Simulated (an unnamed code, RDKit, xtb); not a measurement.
# C3H9FSSi2: ranking a sample of isomers, part 2 of 2

Which of a sample of isomers of C3H9FSSi2 is the most stable in the gas at 298.15 K, and what are its properties? The sample is small against all isomers, and the most stable one of this formula need not be in it.

xtb, the unnamed code and PySCF; isolated molecules.

## (6) Ranking at r2SCAN-D4/def2-SVP

| label | spin | r2SCAN-D4/def2-SVP (kcal/mol) | r2SCAN-D4/def2-SVP, relaxed (kcal/mol) | time |
| --- | --- | --- | --- | --- |
| c322a | singlet | 0.0 | 0.0 | 54 s |
| c937c | singlet | 4.2 | 3.9 | 38 s |
| c084a | singlet | 31.0 | 29.4 | 50 s |

c322a: Bond lengths: C1–C2 1.342 Å, C2–Si6 1.858 Å, C3–Si6 1.855 Å, F4–Si6 1.639 Å, S5–Si6 2.150 Å, S5–Si7 2.162 Å, C1–H8 1.097 Å, C1–H9 1.097 Å, C2–H10 1.101 Å, C3–H11 1.101 Å, C3–H12 1.102 Å, C3–H13 1.102 Å, Si7–H14 1.491 Å, Si7–H15 1.490 Å, Si7–H16 1.489 Å. Some angles: C1–C2–Si6 124.6°, C2–Si6–C3 113.4°, C2–Si6–F4 106.9°, C2–Si6–S5 111.6°, C3–Si6–F4 108.3°, C3–Si6–S5 109.2°, F4–Si6–S5 107.1°, Si6–S5–Si7 98.6°, C1–C2–H10 118.1°, Si6–C2–H10 117.3°.

c937c: Bond lengths: C1–S5 1.834 Å, C2–Si6 1.914 Å, C3–Si6 1.914 Å, S5–Si6 2.139 Å, C2–Si7 1.883 Å, C3–Si7 1.883 Å, F4–Si7 1.636 Å, C1–H8 1.099 Å, C1–H9 1.099 Å, C1–H10 1.098 Å, Si6–H11 1.492 Å, C2–H12 1.102 Å, C2–H13 1.105 Å, Si7–H14 1.491 Å, C3–H15 1.105 Å, C3–H16 1.102 Å. Some angles: C1–S5–Si6 100.5°, C2–Si6–C3 90.2°, C2–Si6–S5 115.6°, C3–Si6–S5 115.6°, Si6–C2–Si7 87.8°, Si6–C3–Si7 87.8°, C2–Si7–C3 92.1°, C2–Si7–F4 109.8°, C3–Si7–F4 109.8°, S5–C1–H8 111.7°.

c084a: Bond lengths: C1–C2 1.554 Å, C2–C3 1.555 Å, C2–S5 1.850 Å, C1–Si6 1.881 Å, C3–Si6 1.882 Å, F4–Si6 1.627 Å, S5–Si7 2.145 Å, Si6–H8 1.488 Å, C1–H9 1.099 Å, C1–H10 1.105 Å, C2–H11 1.104 Å, Si7–H12 1.495 Å, Si7–H13 1.496 Å, Si7–H14 1.490 Å, C3–H15 1.100 Å, C3–H16 1.104 Å. Some angles: C1–C2–C3 101.1°, C1–C2–S5 112.0°, C3–C2–S5 117.5°, C2–C1–Si6 85.4°, C2–C3–Si6 85.4°, C2–S5–Si7 100.0°, C1–Si6–C3 79.3°, C1–Si6–F4 117.8°, C3–Si6–F4 117.8°, C1–C2–H11 109.3°.

## (7) Vibrations and thermal terms

The lowest few in one piece go on as finalists. In this search the thermal terms come from GFN2-xTB at its own nearest minimum. The first, c322a:

The input, start.xyz:

```xyz
16
c322a
C      0.703382     0.864033     3.030175
C     -0.324501     0.817800     2.168552
C     -0.854150     2.228332    -0.546398
F     -0.966657    -0.582133    -0.185282
S      1.901387     0.488917    -0.271022
Si    -0.149607     0.746357     0.319709
Si     2.041281    -1.654382    -0.021405
H      1.742159     0.843777     2.677394
H      0.552562     0.920531     4.114891
H     -1.346376     0.837114     2.578501
H     -0.819443     2.095122    -1.638743
H     -1.903062     2.386337    -0.246919
H     -0.286330     3.136733    -0.289913
H      1.401275    -2.080842     1.255736
H      3.500643    -1.952730     0.018065
H      1.418726    -2.377389    -1.164820
```

Started as:

```
$ xtb start.xyz --gfn 2 --ohess tight
```

Output, shortened:

```text
* xtb version 6.7.1
[...]
          :  # basis functions                  55          :
[...]
          :  # electrons                        42          :
[...]
          :  Hamiltonian                  GFN2-xTB          :
[...]
          :  net charge                          0          :
          :  unpaired electrons                  0          :
[...]
   *** convergence criteria satisfied after 15 iterations ***
[...]
   *** GEOMETRY OPTIMIZATION CONVERGED AFTER 22 ITERATIONS ***
[...]
   *** convergence criteria satisfied after 3 iterations ***
[...]
         ::                     SUMMARY                     ::
         :::::::::::::::::::::::::::::::::::::::::::::::::::::
         :: total energy             -22.515364057382 Eh    ::
         :: gradient norm              0.000274639134 Eh/a0 ::
         :: HOMO-LUMO gap              3.398337895686 eV    ::
         ::.................................................::
         :: SCC energy               -22.755221720588 Eh    ::
         :: -> isotropic ES            0.052215386513 Eh    ::
         :: -> anisotropic ES          0.001999510523 Eh    ::
         :: -> anisotropic XC          0.008816402230 Eh    ::
         :: -> dispersion             -0.013666901032 Eh    ::
         :: repulsion energy           0.239857663206 Eh    ::
         :: add. restraining           0.000000000000 Eh    ::
         :: total charge              -0.000000000000 e     ::
         :::::::::::::::::::::::::::::::::::::::::::::::::::::
[...]
        21        2.0000           -0.3714298             -10.1071 (HOMO)
        22                         -0.2465432              -6.7088 (LUMO)
[...]
molecular dipole:
                 x           y           z       tot (Debye)
 q only:       -0.115      -0.052       0.592
   full:       -0.383      -0.102       0.782       2.229
molecular quadrupole (traceless):
[...]
          | TOTAL ENERGY              -22.515364057398 Eh   |
          | TOTAL ENTHALPY            -22.394546377092 Eh   |
          | TOTAL FREE ENERGY         -22.446457585742 Eh   |
          | GRADIENT NORM               0.000274739425 Eh/α |
[...]
```

## (8) Thermal terms of the finalists

As xtb prints them, at 298.15 K, with its own treatment of low modes:

| label | SMILES | spin | lowest mode (cm⁻¹) | zero-point (kcal/mol) | G − E (kcal/mol) |
| --- | --- | --- | --- | --- | --- |
| c322a | C=C[Si@](C)(F)S[SiH3] | singlet | 35 | 67.6 | 43.2 |
| c937c | [CH3][S][SiH]1[CH2][SiH]([F])[CH2]1 ‡ | singlet | 47 | 70.0 | 47.2 |
| c084a | F[Si@H]1C[C@@H](S[SiH3])C1 | singlet | 37 | 68.1 | 45.5 |

‡ marks the bonded skeleton alone, with all bonds drawn single: no Lewis structure was assigned that passes a check against the bond lengths.

## (9) Last filter: a higher level

Each finalist gets a single point at CCSD(T)/def2-SVP + MP2/def2-TZVPP - MP2/def2-SVP.

c322a, CCSD(T)/def2-SVP:

The input, input.yaml:

```yaml
basis:
  gaussian: {orbitals: def2-SVP}
crystal:
  periodic: [false, false, false]
  atoms:
    - {symbol: C, position_ang: [0.703382, 0.864033, 3.030175]}
    - {symbol: C, position_ang: [-0.324501, 0.817800, 2.168552]}
    - {symbol: C, position_ang: [-0.854150, 2.228332, -0.546398]}
    - {symbol: F, position_ang: [-0.966657, -0.582133, -0.185282]}
    - {symbol: S, position_ang: [1.901387, 0.488917, -0.271022]}
    - {symbol: Si, position_ang: [-0.149607, 0.746357, 0.319709]}
    - {symbol: Si, position_ang: [2.041281, -1.654382, -0.021405]}
    - {symbol: H, position_ang: [1.742159, 0.843777, 2.677394]}
    - {symbol: H, position_ang: [0.552562, 0.920531, 4.114891]}
    - {symbol: H, position_ang: [-1.346376, 0.837114, 2.578501]}
    - {symbol: H, position_ang: [-0.819443, 2.095122, -1.638743]}
    - {symbol: H, position_ang: [-1.903062, 2.386337, -0.246919]}
    - {symbol: H, position_ang: [-0.286330, 3.136733, -0.289913]}
    - {symbol: H, position_ang: [1.401275, -2.080842, 1.255736]}
    - {symbol: H, position_ang: [3.500643, -1.952730, 0.018065]}
    - {symbol: H, position_ang: [1.418726, -2.377389, -1.164820]}
correlation: {method: ccsd_t, frozen_orbitals: {S: 5, Si: 5, C: 1, H: 0, F: 1}}
```

Started as:

```
$ dft run input.yaml --threads 4 --pin off --max-ram 7830MiB --events-out events.jsonl --progress --plain --runs-dir runs
```

Output, shortened:

```text
Warning: RAYON_NUM_THREADS=4 ignored (pool sized by the plan → 4); use --threads N
Functional definition: HF
  name "HF"
[...]
1522 factors; integrals over basis functions are off by at most 1.7e-3 eV
[...]
mean field -32471.93703775 eV, -1193.3216758677 hartree, gradient 1.3e-6 eV, S^2 0.000000; 0 other end points of the search recorded, 0 dependent functions left out; unrestricted orbitals would lower it
19 core orbitals not correlated: weight in the atoms' cores, before any rotation towards them, 1.000 or more for the frozen orbitals, at most 0.000 for the correlated occupied ones
reference -32471.93703775 eV, -1193.3216758677 hartree; 21, 21 occupied and 115, 115 virtual orbitals, 1522 factors
second order -24.96025766 eV of doubles, -0.00000000 eV of singles
cycle   1  -26.26270112 eV  change    -1.3e0 eV  update   1.2e-1
[...]
cycle   9  -27.12851853 eV  change   -1.8e-5 eV  update   2.5e-5
perturbative correction -0.80318534 eV, -0.0295165168 hartree
Total energy: -32499.86874161 eV, -1194.3481470520 hartree
```

It took 35 s on 4 threads of Arm Neoverse V1, shared host; peak memory 1.3 GiB.

## (10) c322a at MP2/def2-TZVPP

The input, input.yaml:

```yaml
crystal:
  periodic: [false, false, false]
  atoms:
    - symbol: C
      position_ang: [0.703382, 0.864033, 3.030175]
    - symbol: C
      position_ang: [-0.324501, 0.817800, 2.168552]
    - symbol: C
      position_ang: [-0.854150, 2.228332, -0.546398]
    - symbol: F
      position_ang: [-0.966657, -0.582133, -0.185282]
    - symbol: S
      position_ang: [1.901387, 0.488917, -0.271022]
    - symbol: Si
      position_ang: [-0.149607, 0.746357, 0.319709]
    - symbol: Si
      position_ang: [2.041281, -1.654382, -0.021405]
    - symbol: H
      position_ang: [1.742159, 0.843777, 2.677394]
    - symbol: H
      position_ang: [0.552562, 0.920531, 4.114891]
    - symbol: H
      position_ang: [-1.346376, 0.837114, 2.578501]
    - symbol: H
      position_ang: [-0.819443, 2.095122, -1.638743]
    - symbol: H
      position_ang: [-1.903062, 2.386337, -0.246919]
    - symbol: H
      position_ang: [-0.286330, 3.136733, -0.289913]
    - symbol: H
      position_ang: [1.401275, -2.080842, 1.255736]
    - symbol: H
      position_ang: [3.500643, -1.952730, 0.018065]
    - symbol: H
      position_ang: [1.418726, -2.377389, -1.164820]
basis:
  gaussian:
    orbitals: def2-TZVPP
magnetization:
  spin_polarized: false
  initial_magnetization: 0
correlation:
  method: mp2
  frozen_orbitals: {S: 5, Si: 5, C: 1, H: 0, F: 1}
```

Started as:

```
$ dft run input.yaml --threads 4 --pin off --max-ram 7830MiB --events-out events.jsonl --progress --plain --runs-dir runs
```

Output:

```text
Warning: RAYON_NUM_THREADS=4 ignored (pool sized by the plan → 4); use --threads N
[... 2 set-up lines as earlier in the session ...]
  exchange = exact_x
  correlation = 0
2188 factors; integrals over basis functions are off by at most 1.2e-3 eV
mean field evaluation 1: about -32483.4466 eV, gradient 4.2e1 eV
mean field evaluation 2: about -32483.8567 eV, gradient 4.2e1 eV
mean field evaluation 4: about -32488.3891 eV, gradient 4.9e0 eV
mean field evaluation 8: about -32488.4742 eV, gradient 2.8e-1 eV
mean field evaluation 16: about -32488.4746 eV, gradient 2.7e-6 eV
mean field -32488.47464888 eV, -1193.9294218673 hartree, gradient 2.7e-6 eV, S^2 0.000000; 0 other end points of the search recorded, 0 dependent functions left out; unrestricted orbitals would lower it
19 core orbitals not correlated: weight in the atoms' cores, before any rotation towards them, 1.000 or more for the frozen orbitals, at most 0.000 for the correlated occupied ones
reference -32488.47464888 eV, -1193.9294218673 hartree; 21, 21 occupied and 336, 336 virtual orbitals, 2188 factors
second order -31.83815256 eV of doubles, -0.00000000 eV of singles
Total energy: -32520.31280144 eV, -1195.0994523933 hartree
```

It took 16 s on 4 threads of Arm Neoverse V1, shared host; peak memory 1.4 GiB.

## (11) c937c at CCSD(T)/def2-SVP

The input, input.yaml:

```yaml
crystal:
  periodic: [false, false, false]
  atoms:
    - symbol: C
      position_ang: [-0.140856, 0.257302, 1.595172]
    - symbol: C
      position_ang: [0.749803, 3.704263, 0.823074]
    - symbol: C
      position_ang: [0.360210, 2.234959, -1.422979]
    - symbol: F
      position_ang: [2.569651, 1.533660, 0.289950]
    - symbol: S
      position_ang: [-1.626728, 1.256723, 1.198971]
    - symbol: Si
      position_ang: [-0.746882, 2.814580, 0.027285]
    - symbol: Si
      position_ang: [1.846408, 2.816032, -0.423489]
    - symbol: H
      position_ang: [0.595116, 0.835401, 2.171506]
    - symbol: H
      position_ang: [0.337896, -0.135494, 0.687141]
    - symbol: H
      position_ang: [-0.490853, -0.585073, 2.206802]
    - symbol: H
      position_ang: [-1.887913, 3.698201, -0.352846]
    - symbol: H
      position_ang: [0.947402, 3.539321, 1.894234]
    - symbol: H
      position_ang: [0.698773, 4.795716, 0.657543]
    - symbol: H
      position_ang: [2.917047, 3.589704, -1.115315]
    - symbol: H
      position_ang: [0.180787, 2.842214, -2.328697]
    - symbol: H
      position_ang: [0.320459, 1.174899, -1.720180]
basis:
  gaussian:
    orbitals: def2-SVP
correlation:
  method: ccsd_t
  frozen_orbitals: {S: 5, Si: 5, C: 1, H: 0, F: 1}
```

Started as:

```
$ dft run input.yaml --threads 4 --pin off --max-ram 7830MiB --events-out events.jsonl --progress --plain --runs-dir runs
```

Output, shortened:

```text
Warning: RAYON_NUM_THREADS=4 ignored (pool sized by the plan → 4); use --threads N
[... 2 set-up lines as earlier in the session ...]
[...]
1528 factors; integrals over basis functions are off by at most 1.4e-3 eV
[...]
mean field -32471.34294598 eV, -1193.2998433979 hartree, gradient 2.2e-6 eV, S^2 0.000000; 0 other end points of the search recorded, 0 dependent functions left out
19 core orbitals not correlated: weight in the atoms' cores, before any rotation towards them, 1.000 or more for the frozen orbitals, at most 0.000 for the correlated occupied ones
reference -32471.34294598 eV, -1193.2998433979 hartree; 21, 21 occupied and 115, 115 virtual orbitals, 1528 factors
second order -25.25806946 eV of doubles, -0.00000000 eV of singles
cycle   1  -26.49912652 eV  change    -1.2e0 eV  update   1.1e-1
[...]
cycle   8  -27.30924499 eV  change    3.1e-5 eV  update   4.4e-5
perturbative correction -0.80340050 eV, -0.0295244237 hartree
Total energy: -32499.45559146 eV, -1194.3329640640 hartree
```

It took 34 s on 4 threads of Arm Neoverse V1, shared host; peak memory 1.4 GiB.

For c322a the log finds that unrestricted Hartree-Fock orbitals lie lower, a sign to watch the closed-shell reference there.

## (12) Putting it together

Energies in kcal/mol from c322a; G adds the thermal terms to the CCSD(T)/def2-SVP + MP2/def2-TZVPP - MP2/def2-SVP energy. The columns left of the relaxed level are at the tight-binding geometries.

| label | SMILES | spin | GFN2-xTB | HF/STO-3G | r2SCAN-D4/def2-SVP | r2SCAN-D4/def2-SVP, relaxed | HF/def2-SVP | MP2/def2-SVP | CCSD(T)/def2-SVP + MP2/def2-TZVPP - MP2/def2-SVP | G | share at equilibrium | T1 |
| --- | --- | --- | --- | --- | --- | --- | --- | --- | --- | --- | --- | --- |
| c322a | C=C[Si@](C)(F)S[SiH3] | singlet | 0.0 | 0.0 | 0.0 | 0.0 | 0.0 | 0.0 | 0.0 | 0.0 | 100.0 % | 0.011 |
| c937c | [CH3][S][SiH]1[CH2][SiH]([F])[CH2]1 ‡ | singlet | 13.4 | -17.1 | 4.2 | 3.9 | 13.7 | 6.8 | 5.4 | 9.4 | < 0.1 % | 0.011 |
| c084a | F[Si@H]1C[C@@H](S[SiH3])C1 | singlet | 1.6 | 3.8 | 31.0 | 29.4 | 36.7 | 27.9 | 31.3 | 33.5 | < 0.1 % | 0.011 |

‡ marks the bonded skeleton alone, with all bonds drawn single: no Lewis structure was assigned that passes a check against the bond lengths.

Lowest found: c322a, `C=C[Si@](C)(F)S[SiH3]`, a singlet. Bond lengths: C1–C2 1.342 Å, C2–Si6 1.858 Å, C3–Si6 1.855 Å, F4–Si6 1.639 Å, S5–Si6 2.150 Å, S5–Si7 2.162 Å, C1–H8 1.097 Å, C1–H9 1.097 Å, C2–H10 1.101 Å, C3–H11 1.101 Å, C3–H12 1.102 Å, C3–H13 1.102 Å, Si7–H14 1.491 Å, Si7–H15 1.490 Å, Si7–H16 1.489 Å. Some angles: C1–C2–Si6 124.6°, C2–Si6–C3 113.4°, C2–Si6–F4 106.9°, C2–Si6–S5 111.6°, C3–Si6–F4 108.3°, C3–Si6–S5 109.2°, F4–Si6–S5 107.1°, Si6–S5–Si7 98.6°, C1–C2–H10 118.1°, Si6–C2–H10 117.3°.

```xyz
16

C     0.7034    0.8640    3.0302
C    -0.3245    0.8178    2.1686
C    -0.8541    2.2283   -0.5464
F    -0.9667   -0.5821   -0.1853
S     1.9014    0.4889   -0.2710
Si   -0.1496    0.7464    0.3197
Si    2.0413   -1.6544   -0.0214
H     1.7422    0.8438    2.6774
H     0.5526    0.9205    4.1149
H    -1.3464    0.8371    2.5785
H    -0.8194    2.0951   -1.6387
H    -1.9031    2.3863   -0.2469
H    -0.2863    3.1367   -0.2899
H     1.4013   -2.0808    1.2557
H     3.5006   -1.9527    0.0181
H     1.4187   -2.3774   -1.1648
```

## (13) Results

This closing draws on all 2 parts.

| quantity | value |
| --- | --- |
| lowest structure found | C=C[Si@](C)(F)S[SiH3], singlet |
| next finalist | [CH3][S][SiH]1[CH2][SiH]([F])[CH2]1 ‡, singlet, 9.4 kcal/mol higher in G |
| share at equilibrium, among the finalists | 100.0 % |
| funnel | 49 starts, 47 minima at GFN2-xTB, 18 screening runs, 3 relaxed, 3 ranked |

In words: `C=C[Si@](C)(F)S[SiH3]` comes out lowest. The margin of 9.4 kcal/mol over the next finalist is beyond the usual error of the last level; it says nothing of structures that weren't ranked. GFN2-xTB, r2SCAN-D4/def2-SVP, r2SCAN-D4/def2-SVP, relaxed, HF/def2-SVP and MP2/def2-SVP already put its bonding pattern lowest among the structures in one piece; HF/STO-3G favours the singlet CS[Si@H]1C[Si@@H](F)C1 (c937b, not a finalist). 12 minima inside the window were never screened. Lowest found is not proven lowest: the search is finite, and each finalist counts with one conformer. Only 14 drawn patterns were tried, so whole families of isomers are missing, and the result ranks this sample alone. The lowest isomer need not be the one that is made and kept in a bottle, which depends on barriers.

‡ marks the bonded skeleton alone, with all bonds drawn single: no Lewis structure was assigned that passes a check against the bond lengths.
